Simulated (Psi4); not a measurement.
# M06-2X/6-31G(d) (spherical functions) run of AlGeNH4O (SMILES [NH2][GeH]1[O][AlH]1)

What is the energy change on altering one bond length of AlGeNH4O at M06-2X/6-31G* (spherical functions)? 

The calculation is run with Psi4 1.11.

**1. The system as given**

AlGeNH4O: 8 atoms, total charge 0, spin state singlet. SMILES: `[NH2][GeH]1[O][AlH]1`. Geometry: relaxed at PBE0-D4/def2-TZVP. This is one conformer, not always the lowest.

Bond lengths: N1–Ge2 1.822 Å, Ge2–O3 1.896 Å, Ge2–Al4 2.331 Å, O3–Al4 1.699 Å, N1–H5 1.009 Å, N1–H6 1.008 Å, Ge2–H7 1.543 Å, Al4–H8 1.577 Å. Some angles: N1–Ge2–O3 114.7°, N1–Ge2–Al4 126.9°, O3–Ge2–Al4 46.0°, Ge2–O3–Al4 80.7°, Ge2–Al4–O3 53.4°, N1–Ge2–H7 103.9°, O3–Ge2–H7 108.8°, Al4–Ge2–H7 128.4°, Ge2–N1–H5 116.8°, Ge2–N1–H6 117.5°.

**2. A single-point energy at M06-2X/6-31G(d) (spherical functions)**

Contents of job.json:

```json
{
 "schema_name": "qcschema_input",
 "schema_version": 1,
 "molecule": {
  "schema_name": "qcschema_molecule",
  "schema_version": 2,
  "symbols": ["N", "Ge", "O", "Al", "H", "H", "H", "H"],
  "geometry": [-1.89104893, 2.51409164, 0.97207512, 0.45183352, 0.00018897, 1.18466931, 2.22515251, -0.65384524, -1.85854564, 0.81541682, -3.50903244, -1.45338836, -1.25213253, 4.30177255, 1.15632342, -3.17870831, 2.40221985, -0.42726708, 2.33929197, 0.9673508, 3.18494441, 0.66461668, -6.13046052, -2.86406891],
  "molecular_charge": 0,
  "molecular_multiplicity": 1,
  "fix_symmetry": "c1"
 },
 "driver": "energy",
 "model": {
  "method": "m06-2x",
  "basis": "6-31G*"
 },
 "keywords": {
  "puream": true,
  "e_convergence": 1e-09,
  "d_convergence": 1e-08,
  "scf_type": "pk",
  "dft_radial_points": 99,
  "dft_spherical_points": 590,
  "scf_properties": ["MULLIKEN_CHARGES", "MAYER_INDICES", "DIPOLE"]
 }
}
```

Started as:

```
$ psi4 --qcschema job.json -n 1 --memory 2200MB
```

stdout:

```text
[...]
  Running in c1 symmetry.
[...]
  Nuclear repulsion =  340.293350484483199
[...]
  Multiplicity = 1
[...]
  Nalpha       = 32
  Nbeta        = 32
[...]
    Number of basis functions: 86
[...]
   @RKS iter   1: -2449.94886233787065   -2.54959e+00   3.07206e-02 DIIS/ADIIS
[...]
   @RKS iter  13: -2451.44697417051611   -6.36646e-12   5.31177e-09 DIIS
[...]
    Orbital Energies [Eh]
    ---------------------
    Doubly Occupied:
       1A   -400.981979     2A    -56.861222     3A    -50.537877
       4A    -45.067491     5A    -45.066491     6A    -45.066091
       7A    -19.602761     8A    -14.732807     9A     -6.516843
      10A     -4.680492    11A     -4.677838    12A     -4.676863
      13A     -4.393893    14A     -2.895809    15A     -2.892573
      16A     -2.891124    17A     -1.399815    18A     -1.397726
      19A     -1.395163    20A     -1.393628    21A     -1.391919
      22A     -1.029958    23A     -0.936221    24A     -0.583859
      25A     -0.551943    26A     -0.476245    27A     -0.448826
      28A     -0.417318    29A     -0.398294    30A     -0.360303
      31A     -0.321765    32A     -0.263906
[...]
  @RKS Final Energy: -2451.44697417051611
   => Energetics <=
    Nuclear Repulsion Energy =            340.2933504844831987
    One-Electron Energy =               -4091.4776270719444256
    Two-Electron Energy =                1354.0627452501539665
    DFT Exchange-Correlation Energy =     -54.3254428332089603
    Empirical Dispersion Energy =           0.0000000000000000
    VV10 Nonlocal Energy =                  0.0000000000000000
    Total Energy =                      -2451.4469741705161141
[...]
 Multipole Moments:
 ------------------------------------------------------------------------------------
     Multipole            Electronic (a.u.)      Nuclear  (a.u.)        Total (a.u.)
 ------------------------------------------------------------------------------------
 L = 1.  Multiply by 2.5417464519 to convert [e a0] to [Debye]
 Dipole X            :          1.2653133           -1.7206821           -0.4553688
 Dipole Y            :         -1.0292219            0.7239704           -0.3052515
 Dipole Z            :          3.7646902           -3.7933523           -0.0286621
 Magnitude           :                                                    0.5489634
[...]
  Mulliken Charges: (a.u.)
   Center  Symbol    Alpha    Beta     Spin     Total
       1     N     3.94735  3.94735  0.00000 -0.89469
       2    GE    15.78241 15.78241  0.00000  0.43519
       3     O     4.32958  4.32958  0.00000 -0.65916
       4    AL     6.25819  6.25819  0.00000  0.48361
       5     H     0.32508  0.32508  0.00000  0.34984
       6     H     0.32844  0.32844  0.00000  0.34312
       7     H     0.50375  0.50375  0.00000 -0.00750
       8     H     0.52520  0.52520  0.00000 -0.05040
   Total alpha = 32.00000, Total beta = 32.00000, Total charge = -0.00000
[...]
```

The result, in JSON:

```text
{
 "driver": "energy",
 "model": {
  "method": "m06-2x",
  "basis": "6-31G*"
 },
 "success": true,
 "return_result": -2451.446974170516,
 "properties": {
  "calcinfo_nbasis": 86,
  "calcinfo_nmo": 86,
  "calcinfo_nalpha": 32,
  "calcinfo_nbeta": 32,
  "calcinfo_natom": 8,
  "nuclear_repulsion_energy": 340.2933504844832,
  "return_energy": -2451.446974170516,
  "scf_one_electron_energy": -4091.4776270719444,
  "scf_two_electron_energy": 1354.062745250154,
  "scf_xc_energy": -54.32544283320896,
  "scf_dipole_moment": [-0.45536884941556766, -0.30525151330475, -0.02866208163561801],
  "scf_total_energy": -2451.446974170516,
  "scf_iterations": 13
 }
}
```

Run time: 51 s. Hardware: 1 thread of Intel Xeon Platinum 8375C at 2.90GHz (Ice Lake), shared host; peak memory 1.4 GiB.

**3. The distorted shape: energy and gradient at M06-2X/6-31G(d) (spherical functions)**

Contents of algeh4no.xyz:

```xyz
8
AlGeH4NO
N     -1.169755     0.857386     0.465649
Ge     0.070045    -0.472914     0.578149
O      1.008445    -0.819014    -1.032251
Al     0.262445    -2.329914    -0.817851
H     -0.662600     2.276400     0.611900
H     -1.851155     0.798186    -0.274851
H      1.068845     0.038886     1.636649
H      0.182645    -3.717114    -1.564351
```

Contents of algeh4no.py:

```python
import psi4

psi4.set_memory('2200 MB')
psi4.set_num_threads(1)
psi4.set_output_file('run.log', False)

with open('algeh4no.xyz') as f:
    atoms = ''.join(f.readlines()[2:])
m = psi4.geometry('0 1\n' + atoms + 'symmetry c1\nno_reorient\nno_com')

psi4.set_options({
    'basis': '6-31G*',
    'reference': 'rks',
    'puream': True,
    'e_convergence': 1e-09,
    'd_convergence': 1e-08,
    'scf_type': 'pk',
    'dft_radial_points': 99,
    'dft_spherical_points': 590,
})

E, wfn = psi4.gradient("m06-2x", molecule=m, return_wfn=True)
psi4.oeprop(wfn, "QUADRUPOLE", "WIBERG_LOWDIN_INDICES", "DIPOLE", title="M06-2X")
print('gradient / Eh bohr^-1')
print(E.np.round(6))
print(f'energy = {wfn.energy():.10f} Eh')
for k, v in sorted(psi4.core.scalar_variables().items()):
    print(f'{k:45s} {v:18.10f}')
```

Started as:

```
$ python algeh4no.py
```

run.log, shortened:

```text
[...]
  Running in c1 symmetry.
[...]
  Nuclear repulsion =  337.797256993077610
[...]
  Multiplicity = 1
[...]
  Nalpha       = 32
  Nbeta        = 32
[...]
    Number of basis functions: 86
[...]
   @RKS iter   1: -2449.79111233364392   -2.62277e+00   3.08881e-02 DIIS/ADIIS
[...]
   @RKS iter  13: -2451.36212460092611   -1.00044e-11   6.98018e-09 DIIS
[...]
  @RKS Final Energy: -2451.36212460092611
   => Energetics <=
    Nuclear Repulsion Energy =            337.7972569930776103
    One-Electron Energy =               -4086.5383650929647956
    Two-Electron Energy =                1351.6414231474127519
    DFT Exchange-Correlation Energy =     -54.2624396484522151
    Empirical Dispersion Energy =           0.0000000000000000
    VV10 Nonlocal Energy =                  0.0000000000000000
    Total Energy =                      -2451.3621246009265633
[...]
  -Total Gradient:
     Atom            X                  Y                   Z
    ------   -----------------  -----------------  -----------------
       1       -0.031768738965    -0.091972812730    -0.024924940564
       2       -0.003823330198    -0.008179187397    -0.001759635633
       3       -0.004196578240    -0.001975207857     0.002229073328
       4        0.002827496125     0.009188679827     0.003328991437
       5        0.036487980069     0.103219218539     0.016679021839
       6        0.002700508060    -0.009728243655     0.007669896503
       7       -0.001873964105     0.000624146481    -0.002735216432
       8       -0.000206167752    -0.001217230488    -0.000550094827
[...]
 Multipole Moments:
 ------------------------------------------------------------------------------------
     Multipole            Electronic (a.u.)      Nuclear  (a.u.)        Total (a.u.)
[...]
```

Standard output:

```text
gradient / Eh bohr^-1
[[-0.031769 -0.091973 -0.024925]
 [-0.003823 -0.008179 -0.00176 ]
 [-0.004197 -0.001975  0.002229]
 [ 0.002827  0.009189  0.003329]
 [ 0.036488  0.103219  0.016679]
 [ 0.002701 -0.009728  0.00767 ]
 [-0.001874  0.000624 -0.002735]
 [-0.000206 -0.001217 -0.00055 ]]
energy = -2451.3621246009 Eh
CURRENT ENERGY                                  -2451.3621246009
CURRENT REFERENCE ENERGY                        -2451.3621246009
DD SOLVATION ENERGY                                 0.0000000000
DFT FUNCTIONAL TOTAL ENERGY                     -2451.3621246009
DFT TOTAL ENERGY                                -2451.3621246009
DFT VV10 ENERGY                                     0.0000000000
DFT XC ENERGY                                     -54.2624396485
GRID ELECTRONS ALPHA                               32.0000000921
GRID ELECTRONS BETA                                32.0000000921
GRID ELECTRONS TOTAL                               64.0000001843
NUCLEAR REPULSION ENERGY                          337.7972569931
ONE-ELECTRON ENERGY                             -4086.5383650930
PCM POLARIZATION ENERGY                             0.0000000000
PE ENERGY                                           0.0000000000
SCF ITERATION ENERGY                            -2451.3621246009
SCF ITERATIONS                                     13.0000000000
SCF TOTAL ENERGY                                -2451.3621246009
TWO-ELECTRON ENERGY                              1351.6414231474
XC GRID RADIAL POINTS                              99.0000000000
XC GRID SPHERICAL POINTS                          590.0000000000
XC GRID TOTAL POINTS                           445023.0000000000
```

It took 58 s on 1 thread of Intel Xeon Platinum 8375C at 2.90GHz (Ice Lake), shared host; peak memory 1.4 GiB.

**4. Outcome**

Level: M06-2X/6-31G* (spherical functions).

```
                                                         quantity           value
                                        first shape: total energy  -2451.44697 Eh
                                       first shape: dipole moment          1.40 D
                                         first shape: HOMO energy        -7.18 eV
                                         first shape: LUMO energy        -0.55 eV
                                       first shape: HOMO–LUMO gap         6.63 eV
                                    distorted shape: total energy  -2451.36212 Eh
                                   distorted shape: dipole moment          1.40 D
                                     distorted shape: HOMO energy        -7.20 eV
                                     distorted shape: LUMO energy        -0.72 eV
                                   distorted shape: HOMO–LUMO gap         6.47 eV
                        distorted shape: largest force on an atom      5.695 eV/Å
energy change with the N1–H5 bond stretched from 1.009 to 1.514 Å        2.309 eV
```

**Reading.** With the N1–H5 bond stretched from 1.009 to 1.514 Å the energy rises by 2.31 eV (53 kcal/mol). The first shape isn't relaxed at this level, so the change isn't measured from a minimum.
